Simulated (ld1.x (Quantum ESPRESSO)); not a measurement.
# Rhenium: generating and testing a PAW potential, part 2 of 2

Aim: build the potential from the settings below, then test how well it stands in for the atom: other configurations, scattering, ghost states and the plane-wave cutoff that it needs.

ld1.x (Quantum ESPRESSO) 7.5; PBEsol, scalar-relativistic. Step numbers count through all parts.

## Step 3: Testing the new file in other configurations

Re.test.in

```
 &input
   title='Re', zed=75., rel=1, dft='PBESOL', iswitch=2,
   config='[Xe] 4f14 5d5 6s2 6p0'
 /
 &test
   file_pseudo='Re.UPF', nconf=8,
   configts(1)='5s2 5p6 5d5 6s2 6p0',
   configts(2)='5s2 5p6 5d5 6s1 6p0',
   configts(3)='5s2 5p6 5d5 6s0 6p0',
   configts(4)='5s2 5p6 5d4 6s0 6p0',
   configts(5)='5s2 5p6 5d5.5 6s1.5 6p0',
   configts(6)='5s2 5p6 5d5 6s0 6p1',
   configts(7)='5s2 5p6 5d6 6s1 6p0',
   configts(8)='5s2 5p6 5d3 6s0 6p0'
 /
```

The run is started by

```sh
$ ld1.x < Re.test.in > Re.test.out
```

Re.test.out, the pseudopotential blocks, each with the warnings that came before it:

```text
     ---------------------- Testing the pseudopotential ----------------------

     Re
     scalar relativistic calculation

     atomic number is 75.00   valence charge is 15.00
     dft =SLA  PW   PSX  PSC   lsd =0 sic =0 latt =0  beta=0.20 tr2=1.0E-14
     mesh =1275 r(mesh) = 100.23444 xmin = -7.00 dx = 0.01250

     n l     nl             e AE (Ry)        e PS (Ry)    De AE-PS (Ry)
     1 0     5S   1( 2.00)       -6.26883       -6.26889        0.00006
     2 1     5P   1( 6.00)       -3.45674       -3.45658       -0.00016
     3 2     5D   1( 5.00)       -0.39678       -0.39675       -0.00003
     2 0     6S   1( 2.00)       -0.43955       -0.43955       -0.00000
     3 1     6P   1( 0.00)       -0.09452       -0.09451       -0.00001

     eps = 5.4E-15  iter = 12

     Etot =  -33374.768986 Ry,  -16687.384493 Ha, -454086.864870 eV
     Etotps =  -785.089021 Ry,    -392.544510 Ha,  -10681.680294 eV

     Ekin =     290.672486 Ry,     145.336243 Ha,    3954.800645 eV
     Encl =    -551.853644 Ry,    -275.926822 Ha,   -7508.351324 eV
     Ehrt =     127.152884 Ry,      63.576442 Ha,    1730.003117 eV
     Ecxc =    -651.060747 Ry,    -325.530374 Ha,   -8858.132730 eV
     (Ecc =    -145.249851 Ry,     -72.624926 Ha,   -1976.224904 eV)

     ---------------------- End of pseudopotential test ----------------------

     ---------------------- Testing the pseudopotential ----------------------

     Re
     [...]
     n l     nl             e AE (Ry)        e PS (Ry)    De AE-PS (Ry)
     1 0     5S   1( 2.00)       -6.84135       -6.83524       -0.00611  !
     2 1     5P   1( 6.00)       -4.03112       -4.03456        0.00345
     3 2     5D   1( 5.00)       -0.95461       -0.95438       -0.00023
     2 0     6S   1( 1.00)       -0.93554       -0.93517       -0.00036
     3 1     6P   1( 0.00)       -0.50957       -0.51002        0.00045

     eps = 5.9E-15  iter = 16

     Etot =  -33374.086003 Ry,  -16687.043002 Ha, -454077.572420 eV
     Etotps =  -784.405926 Ry,    -392.202963 Ha,  -10672.386319 eV
     dEtot_ae =       0.682982 Ry
     dEtot_ps =       0.683095 Ry,   Delta E=      -0.000112 Ry

     [...]
     ---------------------- End of pseudopotential test ----------------------

     ---------------------- Testing the pseudopotential ----------------------

     Re
     [...]
     n l     nl             e AE (Ry)        e PS (Ry)    De AE-PS (Ry)
     1 0     5S   1( 2.00)       -7.49055       -7.47664       -0.01390  !
     2 1     5P   1( 6.00)       -4.68051       -4.68855        0.00804  !
     3 2     5D   1( 5.00)       -1.57624       -1.57526       -0.00098
     2 0     6S   1( 0.00)       -1.47335       -1.47206       -0.00130
     3 1     6P   1( 0.00)       -0.97572       -0.97721        0.00149

     eps = 1.9E-15  iter = 25

     Etot =  -33372.884760 Ry,  -16686.442380 Ha, -454061.228672 eV
     Etotps =  -783.205067 Ry,    -391.602533 Ha,  -10656.047790 eV
     dEtot_ae =       1.884226 Ry
     dEtot_ps =       1.883954 Ry,   Delta E=       0.000272 Ry

     [...]
     ---------------------- End of pseudopotential test ----------------------

     Warning: n=2, l=1 expected 0 nodes, found 1
     ---------------------- Testing the pseudopotential ----------------------

     Re
     [...]
     n l     nl             e AE (Ry)        e PS (Ry)    De AE-PS (Ry)
     1 0     5S   1( 2.00)       -8.45792       -8.44032       -0.01760  !
     2 1     5P   1( 6.00)       -5.62786       -5.64662        0.01877  !
     3 2     5D   1( 4.00)       -2.43189       -2.43088       -0.00101
     2 0     6S   1( 0.00)       -2.15626       -2.15368       -0.00258
     3 1     6P   1( 0.00)       -1.56594       -1.57294        0.00700  !

     eps = 4.2E-15  iter = 19

     Etot =  -33370.888725 Ry,  -16685.444363 Ha, -454034.071239 eV
     Etotps =  -781.209755 Ry,    -390.604877 Ha,  -10628.900190 eV
     dEtot_ae =       3.880260 Ry
     dEtot_ps =       3.879266 Ry,   Delta E=       0.000994 Ry

     [...]
     ---------------------- End of pseudopotential test ----------------------

     ---------------------- Testing the pseudopotential ----------------------

     Re
     [...]
     n l     nl             e AE (Ry)        e PS (Ry)    De AE-PS (Ry)
     1 0     5S   1( 2.00)       -6.18623       -6.18347       -0.00276
     2 1     5P   1( 6.00)       -3.37973       -3.38000        0.00027
     3 2     5D   1( 5.50)       -0.34423       -0.34412       -0.00010
     2 0     6S   1( 1.50)       -0.41484       -0.41480       -0.00004
     3 1     6P   1( 0.00)       -0.08428       -0.08440        0.00012

     eps = 2.5E-15  iter = 12

     Etot =  -33374.740675 Ry,  -16687.370337 Ha, -454086.479679 eV
     Etotps =  -785.060538 Ry,    -392.530269 Ha,  -10681.292762 eV
     dEtot_ae =       0.028311 Ry
     dEtot_ps =       0.028483 Ry,   Delta E=      -0.000172 Ry

     [...]
     ---------------------- End of pseudopotential test ----------------------

     ---------------------- Testing the pseudopotential ----------------------

     Re
     [...]
     n l     nl             e AE (Ry)        e PS (Ry)    De AE-PS (Ry)
     1 0     5S   1( 2.00)       -6.95523       -6.93629       -0.01894  !
     2 1     5P   1( 6.00)       -4.14439       -4.15387        0.00948  !
     3 2     5D   1( 5.00)       -1.05350       -1.05137       -0.00213
     2 0     6S   1( 0.00)       -1.00649       -1.00457       -0.00193
     3 1     6P   1( 1.00)       -0.56928       -0.56978        0.00050

     eps = 1.5E-15  iter = 14

     Etot =  -33373.654458 Ry,  -16686.827229 Ha, -454071.700953 eV
     Etotps =  -783.975932 Ry,    -391.987966 Ha,  -10666.535945 eV
     dEtot_ae =       1.114527 Ry
     dEtot_ps =       1.113089 Ry,   Delta E=       0.001438 Ry

     [...]
     ---------------------- End of pseudopotential test ----------------------

     ---------------------- Testing the pseudopotential ----------------------

     Re
     [...]
     n l     nl             e AE (Ry)        e PS (Ry)    De AE-PS (Ry)
     1 0     5S   1( 2.00)       -6.11021       -6.10523       -0.00499
     2 1     5P   1( 6.00)       -3.30871       -3.30933        0.00061
     3 2     5D   1( 6.00)       -0.29626       -0.29614       -0.00013
     2 0     6S   1( 1.00)       -0.39189       -0.39184       -0.00005
     3 1     6P   1( 0.00)       -0.07507       -0.07530        0.00023

     eps = 9.1E-15  iter = 17

     Etot =  -33374.699149 Ry,  -16687.349574 Ha, -454085.914690 eV
     Etotps =  -785.018821 Ry,    -392.509411 Ha,  -10680.725175 eV
     dEtot_ae =       0.069837 Ry
     dEtot_ps =       0.070200 Ry,   Delta E=      -0.000363 Ry

     [...]
     ---------------------- End of pseudopotential test ----------------------

     Warning: n=3, l=1 expected 1 nodes, found 0
     ---------------------- Testing the pseudopotential ----------------------

     Re
     [...]
     n l     nl             e AE (Ry)        e PS (Ry)    De AE-PS (Ry)
     1 0     5S   1( 2.00)       -9.52379       -9.50428       -0.01951  !
     2 1     5P   1( 6.00)       -6.66663       -6.70255        0.03592  !
     3 2     5D   1( 3.00)       -3.37127       -3.37137        0.00010
     2 0     6S   1( 0.00)       -2.90013       -2.89625       -0.00387
     3 1     6P   1( 0.00)       -2.22166       -0.75084       -1.47082  !

     eps = 6.2E-15  iter = 30

     Etot =  -33367.994096 Ry,  -16683.997048 Ha, -453994.687798 eV
     Etotps =  -778.315052 Ry,    -389.157526 Ha,  -10589.515757 eV
     dEtot_ae =       6.774890 Ry
     dEtot_ps =       6.773968 Ry,   Delta E=       0.000921 Ry

     [...]
     ---------------------- End of pseudopotential test ----------------------
```

Excitation and ionisation energies from 5s2 5p6 5d5 6s2 6p0, with the error of the potential. A star marks tests that logged a warning.

```csv
valence configuration,charge,ΔE all-electron (eV),error AE − PS (meV)
5s2 5p6 5d5 6s1 6p0,+1,9.292,-1.5
5s2 5p6 5d5 6s0 6p0,+2,25.636,+3.7
5s2 5p6 5d4 6s0 6p0 *,+3,52.794,+14
5s2 5p6 5d5.5 6s1.5 6p0,0,0.385,-2.3
5s2 5p6 5d5 6s0 6p1,+1,15.164,+20
5s2 5p6 5d6 6s1 6p0,0,0.950,-4.9
5s2 5p6 5d3 6s0 6p0 *,+4,92.177,+13
```

## Step 4: Scattering by logarithmic derivatives

Taken from the files of the generation run. The phase is arctan(r·u′/u) with u = r·R, unwrapped, with energies in Ry. A pole is an energy at which the radial function vanishes at the test radius. The pseudo phase is shifted by a multiple of π to meet the all-electron one at the reference energy. Levels narrower than the energy grid can be missing from the poles. The last column is the largest difference on the grid between −1 and +1 Ry.

```tsv
channel	radius (bohr)	reference (Ry)	poles AE	poles PS	window around the reference with phases within 0.05 rad (Ry)	largest difference near zero (rad)
s	2.59	-0.44	-6.24, 2.18	-6.24, 2.18	the whole range	0.000
p	2.59	-0.09	-3.37, 3.94	-3.37, 2.48	below 0.7	0.078
d	2.59	-0.40	0.18	0.19	the whole range	0.000
```

Phases (rad) along the scan:

```
E (Ry)    p AE    p PS    s AE    s PS
 -8.00   1.426   1.425   1.421   1.421
 -7.52   1.420   1.419   1.414   1.414
 -7.04   1.414   1.413   1.405   1.405
 -6.56   1.407   1.406   1.384   1.384
 -6.08   1.399   1.397  -1.715  -1.715
 -5.60   1.389   1.387  -1.744  -1.744
 -5.12   1.376   1.374  -1.758  -1.758
 -4.64   1.357   1.355  -1.772  -1.772
 -4.16   1.323   1.321  -1.789  -1.788
 -3.68   1.143   1.139  -1.808  -1.808
 -3.20  -1.691  -1.692  -1.834  -1.834
 -2.72  -1.771  -1.773  -1.869  -1.869
 -2.24  -1.812  -1.815  -1.920  -1.920
 -1.76  -1.854  -1.856  -2.002  -2.002
 -1.28  -1.907  -1.909  -2.156  -2.156
 -0.80  -1.986  -1.988  -2.525  -2.525
 -0.32  -2.124  -2.124  -3.436  -3.436
  0.16  -2.416  -2.417  -4.173  -4.173
  0.64  -3.115  -3.157  -4.449  -4.449
  1.12  -3.942  -4.033  -4.577  -4.577
  1.60  -4.319  -4.415  -4.652  -4.652
  2.08  -4.486  -4.599  -4.703  -4.703
  2.56  -4.578  -4.733  -4.744  -4.744
  3.04  -4.638  -4.896  -4.780  -4.780
  3.52  -4.682  -5.318  -4.816  -4.816
  4.00  -4.717  -6.899  -4.854  -4.855
  4.48  -4.747  -7.476  -4.902  -4.903
  4.96  -4.776  -7.629  -4.967  -4.970
```

## Step 5: Cutoff and ghost test in a Bessel basis

A separate test, outside the generator: the pseudo-atom's Hamiltonian at the reference potential is diagonalised in spherical Bessel functions j_l(qr) that vanish at 20 bohr, with q² up to the cutoff.

All-electron valence levels (Ry): 5s -6.2688, 6s -0.4395, 5p -3.4567, 6p -0.0945, 5d -0.3968. The lowest levels of each channel (Ry) by cutoff; the last column sums, over occupied levels, occupation times the distance from the level at 400 Ry. A positive value at high cutoff is not a bound level.

```
cutoff (Ry)     s #1     s #2     p #1     p #2     d #1    f #1  Σ f·Δε (mRy)
          8  -5.7266  -0.3722  -3.1160  -0.0918  -0.0871  0.1120        4812.6
         15  -6.1767  -0.4311  -3.4561  -0.0944  -0.2986  0.1120         696.2
         25  -6.2644  -0.4392  -3.4567  -0.0945  -0.3885  0.1120          51.6
         35  -6.2686  -0.4394  -3.4567  -0.0945  -0.3964  0.1120           2.9
         50  -6.2687  -0.4395  -3.4567  -0.0945  -0.3967  0.1120           1.1
         55  -6.2688  -0.4395  -3.4567  -0.0945  -0.3967  0.1120           0.7
         70  -6.2688  -0.4395  -3.4567  -0.0945  -0.3968  0.1120           0.3
        400  -6.2689  -0.4395  -3.4567  -0.0945  -0.3968  0.1120           0.0
```

The sum stays within 10 mRy from 35 Ry and within 1 mRy from 55 Ry. The sum leaves out empty levels, which can need more. Ghost test: no level below the all-electron spectrum of its channel (s, p, d, f tested).

## Step 6: Summary of results

The summary covers parts 1 to 2.

```
                                                quantity                             value
               cutoffs for 10 and 1 mRy, occupied levels                   35 Ry and 55 Ry
                                            bound ghosts                        none found
                            largest test error (AE − PS)  +20 meV, for 5s2 5p6 5d5 6s0 6p1
largest phase difference near zero energy, channels read                         0.078 rad
         lowest eigenvalue of the overlap (Bessel basis)                         0.260 (s)
```

What this shows: By total energies transferability is good: the largest error is 20 meV on 15.2 eV, for 5s2 5p6 5d5 6s0 6p1. The potential is soft on the atom at that tolerance: the looser tolerance needs 35 Ry. The Bessel-basis test finds no level below the valence levels. Of the channels read, p scatters worst near zero energy, by up to 0.08 rad. All of this concerns the isolated atom, not yet a solid.

Timing: the calculation behind this needed 3.5 s of wall time on one thread of Intel Xeon 6975P-C. The machine was shared with other jobs, which can slow a run.
